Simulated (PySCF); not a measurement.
# HF/cc-pVDZ (sfX2C) run of GaNH4 (SMILES [NH2][GaH2])

Aim: the electrostatic solvation energy at fixed shape (C-PCM, nitromethane) of GaNH4 at HF/cc-pVDZ (sfX2C), from 2 runs. 

The results are computed with PySCF 2.14.0.

3 further runs of the same task are left out: 1 that didn't finish, 2 set aside as unsound or not needed.

### Step 1. The system as given

The species is GaNH4 (6 atoms), meant as a singlet with charge 0. As SMILES, `[NH2][GaH2]`. The shape comes from GFN2-xTB, which is rough for such elements, and wasn't checked as a minimum.

Bond lengths: N1–Ga2 1.802 Å, N1–H3 1.013 Å, N1–H4 1.014 Å, Ga2–H5 1.547 Å, Ga2–H6 1.547 Å. Angles: N1–Ga2–H5 119.1°, N1–Ga2–H6 119.1°, Ga2–N1–H3 125.9°, Ga2–N1–H4 125.7°, H5–Ga2–H6 121.8°, H3–N1–H4 108.5°.

### Step 2. Localised orbitals at HF/cc-pVDZ (sfX2C)

start.xyz

```xyz
6
GaH4N
N     -0.010890    -0.953070     0.044760
Ga     0.008780     0.846340    -0.041070
H      0.261590    -1.585910    -0.698360
H     -0.294460    -1.503880     0.847580
H      0.468650     1.533200    -1.349240
H     -0.433670     1.663320     1.196330
```

calc.py

```python
import numpy
from pyscf import gto, lo

mol = gto.M(
    atom='start.xyz',
    basis='cc-pvdz',
    max_memory=1860,
    verbose=4,
)

mf = mol.RHF()
mf = mf.x2c()
mf.kernel()

energy = mf.e_tot
print('E(%s) = %.9f' % ('HF', energy))
occ = mf.mo_coeff[:, 10:mol.nelec[0]]
loc = lo.ER(mol, occ).kernel()
r1 = numpy.einsum('xij,ip,jp->px', mol.intor('int1e_r'), loc, loc)
spread = numpy.einsum('ij,ip,jp->p', mol.intor('int1e_r2'), loc, loc) - (r1 ** 2).sum(1)
centres = r1 * 0.529177
print('orbital  centre (A)  spread (bohr^2)')
for i, (c, s) in enumerate(zip(centres, spread), 1):
    print('%3d %9.4f %9.4f %9.4f %9.4f' % (i, *c, s))
```

Launch:

```console
$ OMP_NUM_THREADS=1 python calc.py
```

Output:

```text
PySCF version 2.14.0

[... 62 lines left out ...]
converged SCF energy = -1995.05962322729
[... 36 lines left out ...]
 11   -0.3234   -0.6340   -0.0842    3.0110
```

It took 18 s on 1 thread of Arm Neoverse V1, shared host; peak memory 0.14 GiB.

### Step 3. Localised orbitals at HF/cc-pVDZ (sfX2C, C-PCM nitromethane)

input.xyz

```xyz
6
GaH4N
N     -0.010890    -0.953070     0.044760
Ga     0.008780     0.846340    -0.041070
H      0.261590    -1.585910    -0.698360
H     -0.294460    -1.503880     0.847580
H      0.468650     1.533200    -1.349240
H     -0.433670     1.663320     1.196330
```

input.py

```python
import numpy
from pyscf import gto, lo, solvent

mol = gto.M(
    atom='input.xyz',
    spin=0,
    basis='cc-pvdz',
    verbose=4,
    charge=0,
    max_memory=1860,
)

myscf = mol.RHF()
myscf = myscf.x2c()
myscf = myscf.PCM()
myscf.with_solvent.method = 'C-PCM'
myscf.with_solvent.eps = 36.562
myscf.kernel()

e_final = myscf.e_tot
print('Final energy', e_final)
occ = myscf.mo_coeff[:, 10:mol.nelec[0]]
loc = lo.ER(mol, occ).kernel()
r1 = numpy.einsum('xij,ip,jp->px', mol.intor('int1e_r'), loc, loc)
spread = numpy.einsum('ij,ip,jp->p', mol.intor('int1e_r2'), loc, loc) - (r1 ** 2).sum(1)
centres = r1 * 0.529177
print('orbital  centre (A)  spread (bohr^2)')
for i, (c, s) in enumerate(zip(centres, spread), 1):
    print('%3d %9.4f %9.4f %9.4f %9.4f' % (i, *c, s))
```

Launch:

```console
$ OMP_NUM_THREADS=1 python input.py
```

Output:

```text
PySCF version 2.14.0

[... 50 lines left out ...]
Solvent Energy = -0.000520268605663986
[... 7 lines left out ...]
Solvent Energy = -0.00540913683967631
[... 7 lines left out ...]
Solvent Energy = -0.00598948637658213
[... 7 lines left out ...]
Solvent Energy = -0.00606031850794359
[... 7 lines left out ...]
Solvent Energy = -0.00606584416977482
[... 7 lines left out ...]
Solvent Energy = -0.00606589851473904
[... 2 lines left out ...]
Final energy -1995.0653272498776
[... 34 lines left out ...]
 11   -0.3241   -0.6339   -0.0845    3.0096
```

It took 22 s on 1 thread of Arm Neoverse V1, shared host; peak memory 0.23 GiB.

### Step 4. Results

Level: HF/cc-pVDZ (sfX2C).

| quantity | value |
| --- | --- |
| gas phase: total energy | -1995.05962 Eh |
| gas phase: dipole moment | 1.06 D |
| gas phase: HOMO energy | -10.63 eV |
| gas phase: LUMO energy | 2.16 eV |
| gas phase: HOMO–LUMO gap | 12.78 eV |
| C-PCM, nitromethane: total energy | -1995.06533 Eh |
| C-PCM, nitromethane: dipole moment | 1.26 D |
| C-PCM, nitromethane: HOMO energy | -10.55 eV |
| C-PCM, nitromethane: LUMO energy | 2.40 eV |
| C-PCM, nitromethane: HOMO–LUMO gap | 12.95 eV |
| C-PCM, nitromethane: solvent term in the energy | -15.9 kJ/mol |
| energy change from gas to solvent at fixed shape | -0.155 eV |

**Reading.** The solvent model (C-PCM, nitromethane) lowers the energy by 0.16 eV (−3.6 kcal/mol) at the same shape. It holds the electrostatic part alone, without cavity or dispersion terms. The basis (gas phase) was contracted for non-relativistic atoms, which limits what the relativistic Hamiltonian can do in the core. Mulliken charges (C-PCM, nitromethane) run from -0.53 on N1 to +0.66 on Ga2; they depend strongly on the basis. The basis (C-PCM, nitromethane) was contracted for non-relativistic atoms, which limits what the relativistic Hamiltonian can do in the core.
